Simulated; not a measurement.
# ZnSn2N3: from a guess to a relaxed structure, part 2 of 3

Where does this trial cell of ZnSn2N3 go when cell and atoms are let free?

DFT PBE, scalar-relativistic, plane waves, PAW. The steps go on from the part before.

**3. A loose first relaxation**

input.yaml reads:

```yaml
crystal:
  lattice:
    - [3.80698936, 0.0, 0.0]
    - [0.0, 3.80698936, 0.0]
    - [0.0, 0.0, 7.83099706]
  atoms:
    - { symbol: Zn, position: [0.5, 0.5, 0.0] }
    - { symbol: Sn, position: [0.5, 0.5, 0.26762358] }
    - { symbol: Sn, position: [0.5, 0.5, 0.73237642] }
    - { symbol: "N", position: [0.0, 0.0, 0.0] }
    - { symbol: "N", position: [0.0, 0.5, 0.3561226] }
    - { symbol: "N", position: [0.5, 0.0, 0.6438774] }
basis:
  ecutwfc: 420
kpoints:
  mp_grid: { grid: [4, 4, 2] }
hamiltonian:
  xc: pbe
scf:
  occupations: { method: gaussian, width: 0.1 }
  lower_state_search: "off"
output:
  forces: true
  stress: true
  eigenvalues: true
relax:
  adjacent_minimum: "off"
  f_tol: 0.04
  max_steps: 70
  cell: { stress_tol: 0.4 }
```

Started as:

```
dft run input.yaml --threads 1 --pin off --max-ram 2560MiB --backend cpu --events-out ev --progress --plain --runs-dir out
```

The log of the run:

```text
Warning: RAYON_NUM_THREADS=1 ignored (pool sized by the plan → 1); use --threads N
Engine: dft, x86_64-unknown-linux-gnu
Pseudopotentials: kind: paw
Pseudopotential: Zn, paw, valence charge 12, recommended cutoff 420 eV (normal), Zn.paw
Pseudopotential: Sn, paw, valence charge 14, recommended cutoff 420 eV (normal), Sn.paw
Pseudopotential: N, paw, valence charge 5, recommended cutoff 420 eV (normal), N.paw
Functional definition: PBE
  parameter kappa = 0.804
  parameter beta = 0.06672455060314922
  exchange = pbe_x(kappa = kappa, mu = beta*pi^2/3)
  correlation = pbe_c(beta = beta)
Crystal: 6 atoms, lattice volume = 113.496 Å³
Basis set: ecut = 420 eV, 2203 PW (Γ), exchange–correlation on 54×54×108 points (8 copies of the dense FFT grid, shifted against one another)
Bands: 34, of which v1, the nominal top of the filled ones, is band 28 counted from 1 (27 counted from 0)
Symmetry: 8 space group operations
Space group: P-4m2 (ITA 115), of the structure as read, at distance tolerance 4.8e-5 Å
k-points: 12 of 32
Non-local potential: Zn, projectors of the file, l = 0: 2, l = 1: 2, l = 2: 3, l = 3: 1
Non-local potential: Sn, projectors of the file, l = 0: 2, l = 1: 2, l = 2: 2, l = 3: 2
Non-local potential: N, projectors of the file, l = 0: 2, l = 1: 2, l = 2: 1
PAW form: soft (Blöchl's): semilocal exchange-correlation on the pseudo side does not see the compensation charge
PAW one-centre angular grid: Zn, 590 points (default); XC on 64 Gauss nodes
PAW one-centre angular grid: Sn, 590 points (default); XC on 64 Gauss nodes
PAW one-centre angular grid: N, 110 points (default); XC on 64 Gauss nodes
Initial density: superposition of atomic densities (neutral atoms: chi_scale 0, normalization atom), corrected by the library's trained network
Initial wavefunctions: pseudopotential atomic-orbital guess
Functional: x = pbe(κ = 0.804, μ = 0.2195149727645171), c = pbe(β = 0.06672455060314922)
SCF iter   1: F=—  HF=-16506.202124 eV  |F-HF|=—  |Δ(HF+E_count)|=         —  Δρ=2.48e-2  dr2=1.83e0  ethr=1.77e-3  ⟨swp⟩=6.7  Hψ=1917  notcnv=0
preconditioner: auto → LDOS  [metal: Δε(μ)=0.005 eV  Ē_g=14.484 eV  σ=0.100 eV  W_gap=0.03  n_scr=30 (ndim 8)  ℏωp=25.8 eV  f_vac=0.026  D(μ)=12.22/eV (n_scr^D=174)  β→1.0]
SCF iter   2: F=—  HF=-16506.101872 eV  |F-HF|=—  |Δ(HF+E_count)|=   1.00e-1  Δρ=1.12e-2  dr2=2.28e-1  ethr=1.77e-3  ⟨swp⟩=2.0  Hψ=555  notcnv=0  defer=10
SCF iter   3: F=—  HF=-16506.144421 eV  |F-HF|=—  |Δ(HF+E_count)|=   4.25e-2  Δρ=1.06e-2  dr2=2.69e-1  ethr=4.14e-4  ⟨swp⟩=2.0  Hψ=630  notcnv=0  defer=14
SCF iter   4: F=—  HF=-16506.132516 eV  |F-HF|=—  |Δ(HF+E_count)|=   1.19e-2  Δρ=4.64e-3  dr2=3.97e-2  ethr=4.14e-4  ⟨swp⟩=2.0  Hψ=733  notcnv=0  defer=12
SCF iter   5: F=—  HF=-16506.132154 eV  |F-HF|=—  |Δ(HF+E_count)|=   3.62e-4  Δρ=1.44e-3  dr2=2.50e-3  ethr=7.22e-5  ⟨swp⟩=2.0  Hψ=458  notcnv=0  defer=12
SCF iter   6: F=—  HF=-16506.133776 eV  |F-HF|=—  |Δ(HF+E_count)|=   1.62e-3  Δρ=4.72e-4  dr2=3.45e-4  ethr=4.54e-6  ⟨swp⟩=2.0  Hψ=444  notcnv=0  defer=12
SCF iter   7: F=—  HF=-16506.133784 eV  |F-HF|=—  |Δ(HF+E_count)|=   7.83e-6  Δρ=1.56e-4  dr2=3.18e-5  ethr=6.28e-7  ⟨swp⟩=1.8  Hψ=439  notcnv=0  defer=12
SCF iter   8: F=—  HF=-16506.133788 eV  |F-HF|=—  |Δ(HF+E_count)|=   4.94e-6  Δρ=6.99e-5  dr2=1.04e-5  ethr=5.77e-8  ⟨swp⟩=2.4  Hψ=532  notcnv=0  defer=12
SCF iter   9: F=-16506.133789 eV  HF=-16506.133789 eV  |F-HF|=3.20e-8  |Δ(HF+E_count)|=   2.95e-7  Δρ=9.57e-6  dr2=4.51e-8  ethr=1.82e-10  ⟨swp⟩=10.0  Hψ=2081  notcnv=0
SCF 1 converged in 9 iterations: F = -16506.133789 eV  dr2 = 4.51e-8
relax step   1: F+E_penalty+E_count = -16506.13378881 eV  Δ(F+E_penalty+E_count) = +0.000e0 eV  max|allowed force component| = 7.251e0 eV/Å  Δτ_max = 0.0000 Å  P = +8.977 GPa  Ω = 113.496 Å³  (9 SCF iters, dr2 threshold 1.00e-7 eV, accepted)
Crystal: 6 atoms, lattice volume = 113.743 Å³
Basis set: ecut = 420 eV, 2211 PW (Γ), exchange–correlation on 54×54×108 points (8 copies of the dense FFT grid, shifted against one another)
Initial density: handed on by an earlier stage of this run
Initial wavefunctions: those handed on with the density
iter 1 solved again at ethr=1.25e-3 eV; its pass at ethr=3.10e-3 eV (dr2=6.86e-1 eV) is discarded
SCF iter   1: F=—  HF=-16509.350120 eV  |F-HF|=—  |Δ(HF+E_count)|=         —  Δρ=2.26e-2  dr2=6.94e-1  ethr=1.25e-3  ⟨swp⟩=1.0  Hψ=2441  notcnv=0
preconditioner: auto → Kerker (q_TF=auto, 2.417 Å⁻¹)  [metal: Δε(μ)=0.050 eV  Ē_g=14.403 eV  σ=0.100 eV  W_gap=0.28  n_scr=30 (ndim 8)  ℏωp=25.8 eV  f_vac=0.006  D(μ)=5.63/eV (n_scr^D=54)]
SCF iter   2: F=—  HF=-16509.260101 eV  |F-HF|=—  |Δ(HF+E_count)|=   9.00e-2  Δρ=1.02e-2  dr2=2.17e-1  ethr=1.25e-3  ⟨swp⟩=2.1  Hψ=476  notcnv=0
SCF iter   3: F=—  HF=-16509.243911 eV  |F-HF|=—  |Δ(HF+E_count)|=   1.62e-2  Δρ=2.98e-3  dr2=1.76e-2  ethr=3.95e-4  ⟨swp⟩=2.5  Hψ=645  notcnv=0  defer=2
SCF iter   4: F=—  HF=-16509.243121 eV  |F-HF|=—  |Δ(HF+E_count)|=   7.90e-4  Δρ=1.48e-3  dr2=2.64e-3  ethr=3.20e-5  ⟨swp⟩=2.1  Hψ=587  notcnv=0  defer=3
SCF iter   5: F=—  HF=-16509.242555 eV  |F-HF|=—  |Δ(HF+E_count)|=   5.66e-4  Δρ=6.49e-4  dr2=7.56e-4  ethr=4.80e-6  ⟨swp⟩=2.0  Hψ=493  notcnv=0  defer=3
SCF iter   6: F=—  HF=-16509.242465 eV  |F-HF|=—  |Δ(HF+E_count)|=   9.09e-5  Δρ=2.14e-4  dr2=7.63e-5  ethr=1.37e-6  ⟨swp⟩=2.0  Hψ=536  notcnv=0  defer=3
SCF iter   7: F=—  HF=-16509.242597 eV  |F-HF|=—  |Δ(HF+E_count)|=   1.33e-4  Δρ=8.28e-5  dr2=1.84e-5  ethr=1.39e-7  ⟨swp⟩=2.4  Hψ=707  notcnv=0  defer=5
SCF iter   8: F=—  HF=-16509.242602 eV  |F-HF|=—  |Δ(HF+E_count)|=   4.64e-6  Δρ=2.98e-5  dr2=2.47e-6  ethr=3.34e-8  ⟨swp⟩=2.2  Hψ=569  notcnv=0  defer=5
SCF iter   9: F=-16509.242603 eV  HF=-16509.242603 eV  |F-HF|=7.45e-8  |Δ(HF+E_count)|=   8.71e-7  Δρ=1.63e-5  dr2=4.64e-7  ethr=1.09e-9  ⟨swp⟩=10.7  Hψ=2063  notcnv=0
SCF 2 converged in 9 iterations: F = -16509.242603 eV  dr2 = 4.64e-7
relax step   2: F+E_penalty+E_count = -16509.24260274 eV  Δ(F+E_penalty+E_count) = -3.109e0 eV  max|allowed force component| = 1.313e0 eV/Å  Δτ_max = 0.1822 Å  P = -1.203 GPa  Ω = 113.743 Å³  energy of the carried Pulay correction = -4.811e-4 eV  (9 SCF iters, dr2 threshold 6.00e-7 eV, accepted)
Crystal: 6 atoms, lattice volume = 105.959 Å³
Basis set: ecut = 420 eV, 2081 PW (Γ), exchange–correlation on 54×54×108 points (8 copies of the dense FFT grid, shifted against one another)
SCF iter   1: F=—  HF=-16510.737461 eV  |F-HF|=—  |Δ(HF+E_count)|=         —  Δρ=3.08e-2  dr2=2.53e0  ethr=3.10e-3  ⟨swp⟩=8.2  Hψ=1980  notcnv=0
preconditioner: auto → Kerker (q_TF=auto, 2.446 Å⁻¹)  [metal: Δε(μ)=0.066 eV  Ē_g=14.642 eV  σ=0.100 eV  W_gap=0.34  n_scr=26 (ndim 8)  ℏωp=26.8 eV  f_vac=0.000  D(μ)=4.29/eV (n_scr^D=38)]
SCF iter   2: F=—  HF=-16510.665904 eV  |F-HF|=—  |Δ(HF+E_count)|=   7.16e-2  Δρ=1.28e-2  dr2=4.58e-1  ethr=3.10e-3  ⟨swp⟩=1.3  Hψ=508  notcnv=0
SCF iter   3: F=—  HF=-16510.650108 eV  |F-HF|=—  |Δ(HF+E_count)|=   1.58e-2  Δρ=2.82e-3  dr2=1.75e-2  ethr=8.33e-4  ⟨swp⟩=1.8  Hψ=459  notcnv=0  defer=3
SCF iter   4: F=—  HF=-16510.649488 eV  |F-HF|=—  |Δ(HF+E_count)|=   6.20e-4  Δρ=1.40e-3  dr2=2.82e-3  ethr=3.18e-5  ⟨swp⟩=2.0  Hψ=580  notcnv=0  defer=3
SCF iter   5: F=—  HF=-16510.649127 eV  |F-HF|=—  |Δ(HF+E_count)|=   3.61e-4  Δρ=8.40e-4  dr2=8.98e-4  ethr=5.12e-6  ⟨swp⟩=3.0  Hψ=652  notcnv=0  defer=3
SCF iter   6: F=—  HF=-16510.648894 eV  |F-HF|=—  |Δ(HF+E_count)|=   2.32e-4  Δρ=3.38e-4  dr2=1.77e-4  ethr=1.63e-6  ⟨swp⟩=2.0  Hψ=601  notcnv=0  defer=11
SCF iter   7: F=—  HF=-16510.648780 eV  |F-HF|=—  |Δ(HF+E_count)|=   1.14e-4  Δρ=7.91e-5  dr2=1.14e-5  ethr=3.22e-7  ⟨swp⟩=2.2  Hψ=642  notcnv=0  defer=11
SCF iter   8: F=—  HF=-16510.648781 eV  |F-HF|=—  |Δ(HF+E_count)|=   7.50e-7  Δρ=2.30e-5  dr2=1.02e-6  ethr=2.07e-8  ⟨swp⟩=2.0  Hψ=656  notcnv=0  defer=11
SCF iter   9: F=-16510.648781 eV  HF=-16510.648781 eV  |F-HF|=4.19e-9  |Δ(HF+E_count)|=   7.34e-8  Δρ=7.19e-6  dr2=9.61e-8  ethr=1.09e-9  ⟨swp⟩=11.7  Hψ=2159  notcnv=0
SCF 3 converged in 9 iterations: F = -16510.648781 eV  dr2 = 9.61e-8
relax step   3: F+E_penalty+E_count = -16510.64878119 eV  Δ(F+E_penalty+E_count) = -1.406e0 eV  max|allowed force component| = 6.846e-1 eV/Å  Δτ_max = 0.1929 Å  P = -1.665 GPa  Ω = 105.959 Å³  energy of the carried Pulay correction = +1.520e-2 eV  (9 SCF iters, dr2 threshold 6.00e-7 eV, accepted)
[... from here on, the SCF cycles and remarks between the steps are left out ...]
relax step   4: F+E_penalty+E_count = -16511.20198694 eV  Δ(F+E_penalty+E_count) = -5.532e-1 eV  max|allowed force component| = 6.101e-1 eV/Å  Δτ_max = 0.1329 Å  P = +0.433 GPa  Ω = 98.900 Å³  energy of the carried Pulay correction = +3.042e-2 eV  (9 SCF iters, dr2 threshold 6.00e-7 eV, accepted)
relax step   5: F+E_penalty+E_count = -16511.33866597 eV  Δ(F+E_penalty+E_count) = -1.367e-1 eV  max|allowed force component| = 4.699e-1 eV/Å  Δτ_max = 0.0719 Å  P = +1.018 GPa  Ω = 100.603 Å³  energy of the carried Pulay correction = +2.665e-2 eV  (8 SCF iters, dr2 threshold 6.00e-7 eV, accepted)
relax step   6: F+E_penalty+E_count = -16511.39822108 eV  Δ(F+E_penalty+E_count) = -5.956e-2 eV  max|allowed force component| = 1.536e-1 eV/Å  Δτ_max = 0.0899 Å  P = -1.207 GPa  Ω = 103.625 Å³  energy of the carried Pulay correction = +2.012e-2 eV  (9 SCF iters, dr2 threshold 6.00e-7 eV, accepted)
relax step   7: F+E_penalty+E_count = -16511.41287784 eV  Δ(F+E_penalty+E_count) = -1.466e-2 eV  max|allowed force component| = 6.494e-2 eV/Å  Δτ_max = 0.0225 Å  P = -0.010 GPa  Ω = 102.082 Å³  energy of the carried Pulay correction = +2.343e-2 eV  (7 SCF iters, dr2 threshold 6.00e-7 eV, accepted)
relax step   8: F+E_penalty+E_count = -16511.41377421 eV  Δ(F+E_penalty+E_count) = -8.964e-4 eV  max|allowed force component| = 2.027e-2 eV/Å  Δτ_max = 0.0023 Å  P = -0.045 GPa  Ω = 101.937 Å³  energy of the carried Pulay correction = +2.375e-2 eV  (6 SCF iters, dr2 threshold 2.64e-7 eV, accepted)
relax step   9: F+E_penalty+E_count = -16511.53138933 eV  Δ(F+E_penalty+E_count) = -1.176e-1 eV  max|allowed force component| = 3.355e-2 eV/Å  Δτ_max = 0.0000 Å  P = +0.958 GPa  Ω = 101.937 Å³  stress off target by 3.25e0 GPa  SCF on the basis re-selected at this cell (its energy is not comparable with the rows above)  (7 SCF iters)
relax step  10: F+E_penalty+E_count = -16511.57238023 eV  Δ(F+E_penalty+E_count) = -4.099e-2 eV  max|allowed force component| = 1.285e-1 eV/Å  Δτ_max = 0.0394 Å  P = +0.339 GPa  Ω = 103.650 Å³  energy of the carried Pulay correction = -3.290e-3 eV  (7 SCF iters, dr2 threshold 6.00e-7 eV, accepted)
relax step  11: F+E_penalty+E_count = -16511.58619846 eV  Δ(F+E_penalty+E_count) = -1.382e-2 eV  max|allowed force component| = 1.432e-1 eV/Å  Δτ_max = 0.0734 Å  P = +0.539 GPa  Ω = 106.015 Å³  energy of the carried Pulay correction = -7.868e-3 eV  (7 SCF iters, dr2 threshold 6.00e-7 eV, accepted)
relax step  12: F+E_penalty+E_count = -16511.58748811 eV  Δ(F+E_penalty+E_count) = -1.290e-3 eV  max|allowed force component| = 9.381e-3 eV/Å  Δτ_max = 0.0251 Å  P = -0.057 GPa  Ω = 107.235 Å³  energy of the carried Pulay correction = -1.020e-2 eV  (6 SCF iters, dr2 threshold 6.00e-7 eV, accepted)
relax step  13: F+E_penalty+E_count = -16511.60561272 eV  Δ(F+E_penalty+E_count) = -1.812e-2 eV  max|allowed force component| = 1.359e-2 eV/Å  Δτ_max = 0.0000 Å  P = +0.119 GPa  Ω = 107.235 Å³  stress off target by 4.23e-1 GPa  SCF on the basis re-selected at this cell (its energy is not comparable with the rows above)  (6 SCF iters)
relax step  14: F+E_penalty+E_count = -16511.60678228 eV  Δ(F+E_penalty+E_count) = -1.170e-3 eV  max|allowed force component| = 1.763e-2 eV/Å  Δτ_max = 0.0322 Å  P = +0.086 GPa  Ω = 108.396 Å³  energy of the carried Pulay correction = -2.180e-3 eV  (6 SCF iters, dr2 threshold 4.47e-7 eV, accepted)
iter 1 solved again at ethr=2.59e-7 eV; its pass at ethr=3.10e-3 eV (dr2=1.43e-4 eV) is discarded
SCF iter   1: F=—  HF=-16511.608951 eV  |F-HF|=—  |Δ(HF+E_count)|=         —  Δρ=1.41e-4  dr2=1.11e-6  ethr=2.59e-7  ⟨swp⟩=3.1  Hψ=2888  notcnv=0
preconditioner: auto → LDOS  [insulator: Δε(μ)=0.233 eV  Ē_g=14.692 eV  σ=0.100 eV  W_gap=0.75  n_scr=26 (ndim 8)  ℏωp=26.5 eV  f_vac=0.046  D(μ)=2.74/eV (n_scr^D=18)  ε∞_Penn≈4.2  β→1.0]
SCF iter   2: F=—  HF=-16511.609331 eV  |F-HF|=—  |Δ(HF+E_count)|=   3.80e-4  Δρ=2.51e-5  dr2=6.09e-7  ethr=2.01e-9  ⟨swp⟩=2.0  Hψ=744  notcnv=0
SCF iter   3: F=—  HF=-16511.609330 eV  |F-HF|=—  |Δ(HF+E_count)|=   2.18e-7  Δρ=1.19e-5  dr2=8.43e-8  ethr=1.11e-9  ⟨swp⟩=2.0  Hψ=583  notcnv=0
SCF iter   4: F=—  HF=-16511.609330 eV  |F-HF|=—  |Δ(HF+E_count)|=   5.27e-8  Δρ=4.37e-6  dr2=1.07e-8  ethr=1.53e-10  ⟨swp⟩=2.0  Hψ=569  notcnv=0
SCF iter   5: F=-16511.609330 eV  HF=-16511.609330 eV  |F-HF|=1.49e-10  |Δ(HF+E_count)|=   3.07e-9  Δρ=1.50e-6  dr2=1.40e-9  ethr=6.98e-12  ⟨swp⟩=6.4  Hψ=1616  notcnv=0
SCF 15 converged in 5 iterations: F = -16511.609330 eV  dr2 = 1.40e-9
relax step  15: F+E_penalty+E_count = -16511.60933046 eV  Δ(F+E_penalty+E_count) = -2.548e-3 eV  max|allowed force component| = 1.770e-2 eV/Å  Δτ_max = 0.0000 Å  P = +0.099 GPa  Ω = 108.396 Å³  stress off target by 1.22e-1 GPa  SCF on the basis re-selected at this cell (its energy is not comparable with the rows above)  (5 SCF iters)
basis re-selected at this cell: Δ(F+E_penalty+E_count) = -2.548e-3 eV, ΔP = +0.013 GPa vs the last step (what re-selecting the basis moved, of the pressure what is left beyond the Pulay correction that the steps carried, after the strain that the cell walked since its last selection, with what the two solves' SCF thresholds leave and, on support functions, any second-order correction that the steps lacked; it is no measure of the basis error at this ecutwfc). This SCF's stress stands 1.22e-1 GPa from its target on what of the cell is left free (relax.cell.stress_tol is 4.00e-1 GPa) and its largest allowed force component is 1.77e-2 eV/Å (relax.f_tol is 4.00e-2 eV/Å): within both
SCF converged after 5 iterations
Free energy (F): -16511.609330 eV
Harris-Foulkes:  -16511.609330 eV  (|F-HF|=1.49e-10)
Internal energy: -16511.595644 eV  (E = F + TS)
E sigma→0 (E₀):  -16511.602487 eV
Entropy (-TS):   -0.013687 eV (-2.281 meV/atom)
Fermi energy:    6.849968 eV
--- Per-component energies (eV) ---
  E_band       = -245.114160
  E_kinetic    = 877.603189
  E_local      = -4831.342960  (includes V_loc(G=0)·N_el)
  E_nonlocal   = 690.872506
  E_hartree    = 2325.529284
  E_xc         = -1073.795160
  E_vxc        = -461.856560  (∫ρ·V_xc dr)
  E_paw        = -10485.923549  (= ΣΔE_a)
  E_vpaw       = -1171.447249  (= ΣTr[D̂ρ^β])
  E_aug_tail   = -0.000119  (compensation charges beyond the density's cutoff)
  E_ewald      = -4014.538834
  E_smearing   = -0.013687  (= −TS)
  E_closure    = 0.000000  (closes the sum)
  Σ components = -16511.609330   (vs F -16511.609330, Δ=0.00e0)
--- Forces (eV/Å), atoms counted from 1 ---
  atom   1  Zn     0.00000000    -0.00000000     0.00000000
  atom   2  Sn     0.00000000    -0.00000000     0.00152986
  atom   3  Sn     0.00000000    -0.00000000    -0.00152986
  atom   4  N     -0.00000000     0.00000000    -0.00000000
  atom   5  N     -0.00000000     0.00000000    -0.01769645
  atom   6  N     -0.00000000     0.00000000     0.01769645
  max |Σ_I F_I| component: 1.25e-16 eV/Å
--- Stress (GPa, compression-positive) ---
        0.087811       0.000000       0.000000
        0.000000       0.087811      -0.000000
        0.000000      -0.000000       0.121538
  P = ⅓ Tr σ = 0.0991 GPa (0.991 kbar)
--- Band table (eV; the first three rows and the last of 12) ---
  k-point 0: bands = ["-14.6408", "-14.6397", "-14.2688", "-14.2688", "-14.2682", "-14.2642", "-14.2066", "-14.2066", "-14.1116", "-14.1115", "-7.7905", "-7.5691", "-6.4350", "-0.3199", "0.4207", "0.4425", "0.5215", "0.5215", "0.7154", "1.4559", "4.7525", "4.7525", "5.2479", "5.6141", "5.9616", "5.9616", "6.1960", "6.1960", "7.8343", "7.9470", "10.1636", "11.9071", "14.4955", "14.4955"]
  k-point 1: bands = ["-14.6408", "-14.6397", "-14.2688", "-14.2688", "-14.2671", "-14.2654", "-14.2066", "-14.2066", "-14.1116", "-14.1116", "-7.7682", "-7.5990", "-6.4257", "-0.2521", "0.2345", "0.4424", "0.5215", "0.5215", "0.7154", "1.6337", "4.7541", "4.7541", "4.7994", "5.9463", "5.9463", "6.2094", "6.2094", "6.3799", "6.9366", "8.6031", "10.0796", "11.7355", "14.4937", "14.4937"]
  k-point 2: bands = ["-14.5813", "-14.5557", "-14.3743", "-14.2657", "-14.2402", "-14.2345", "-14.2014", "-14.1704", "-14.1490", "-14.1403", "-7.4107", "-7.0656", "-6.0519", "-0.2219", "0.2873", "0.4060", "0.4988", "0.5294", "0.6047", "1.3622", "2.9308", "3.8617", "4.4528", "4.8994", "5.6036", "6.5087", "6.6586", "6.8979", "7.3856", "9.7438", "10.3079", "11.6509", "12.0574", "13.3898"]
  k-point 11: bands = ["-14.5289", "-14.5289", "-14.2638", "-14.2637", "-14.2585", "-14.2585", "-14.2288", "-14.2284", "-14.0446", "-14.0436", "-5.9146", "-5.9146", "-5.3744", "-0.0075", "0.2959", "0.3945", "0.3945", "0.7622", "0.8663", "1.2584", "3.4776", "3.4776", "4.7633", "4.7633", "4.9641", "5.3388", "5.3959", "6.0839", "6.3261", "6.3360", "6.3360", "10.9079", "12.3297", "12.3297"]
--- Relaxed structure (12 steps of the walk, 12 accepted, 3 SCFs on fresh bases) ---
  F+E_penalty+E_count = -16511.60933046 eV   max|allowed force component| = 1.770e-2 eV/Å   (the final SCF, on the basis selected at the relaxed cell)
  cell:  # Å, volume = 108.3959 Å³
    - [3.250505385577844, -1.2114867630990108e-33, 7.723228114756193e-33]
    - [-1.8172301446485162e-33, 3.250505385577844, 0.0]
    - [1.588672069741878e-32, 0.0, 10.259141084417747]
  atoms:
    - { symbol: Zn, position: [0.5000000000000001, 0.5000000000000001, 2.2152012862290705e-19] }
    - { symbol: Sn, position: [0.5000000000000001, 0.5000000000000001, 0.26748387449392896] }
    - { symbol: Sn, position: [0.5000000000000001, 0.5000000000000001, 0.7325161255060711] }
    - { symbol: N, position: [-5.522667188706648e-34, 3.2540849238043318e-83, 2.2152012862290705e-19] }
    - { symbol: N, position: [5.3540361295095e-34, 0.5000000000000001, 0.3763023808490488] }
    - { symbol: N, position: [0.5000000000000001, -2.1382117680737565e-50, 0.6236976191509512] }
```

Run time: 72 s. Hardware: 1 thread of Intel Xeon at 2.70GHz, shared host; peak memory 0.4 GiB.

Step by step:

```
step  energy from step 1 (eV/cell)  largest force component (eV/Å)  pressure (GPa)  volume (Å³)
   1                        0.0000                          7.2505            8.98       113.50
   2                       -3.1088                          1.3128           -1.20       113.74
   3                       -4.5150                          0.6846           -1.66       105.96
   4                       -5.0682                          0.6101            0.43        98.90
   5                       -5.2049                          0.4699            1.02       100.60
   6                       -5.2644                          0.1536           -1.21       103.62
   7                       -5.2791                          0.0649           -0.01       102.08
   8                       -5.2800                          0.0203           -0.04       101.94
   9                       -5.3976                          0.0336            0.96       101.94
  10                       -5.4386                          0.1285            0.34       103.65
  11                       -5.4524                          0.1432            0.54       106.01
  12                       -5.4537                          0.0094           -0.06       107.23
  13                       -5.4718                          0.0136            0.12       107.23
  14                       -5.4730                          0.0176            0.09       108.40
  15                       -5.4755                          0.0177            0.10       108.40
```

Step 1 is the start. Steps 9, 13, 15 each repeat the geometry before them on a plane-wave basis chosen anew, so the energy can jump there without any move.

|  | before | after | change |
| --- | --- | --- | --- |
| a (Å) | 3.807 | 3.251 | -14.6 % |
| b (Å) | 3.807 | 3.251 | -14.6 % |
| c (Å) | 7.831 | 10.259 | +31.0 % |
| volume (Å³/atom) | 18.92 | 18.07 | -4.5 % |
| shortest distance (Å) | 2.026 | 1.972 | -2.7 % |
| space group (0.01 Å) | P-4m2 | P-4m2 | same |

The run keeps the 8 symmetry operations of the start, so it could not have lowered the symmetry.

[end of part 2 of 3]
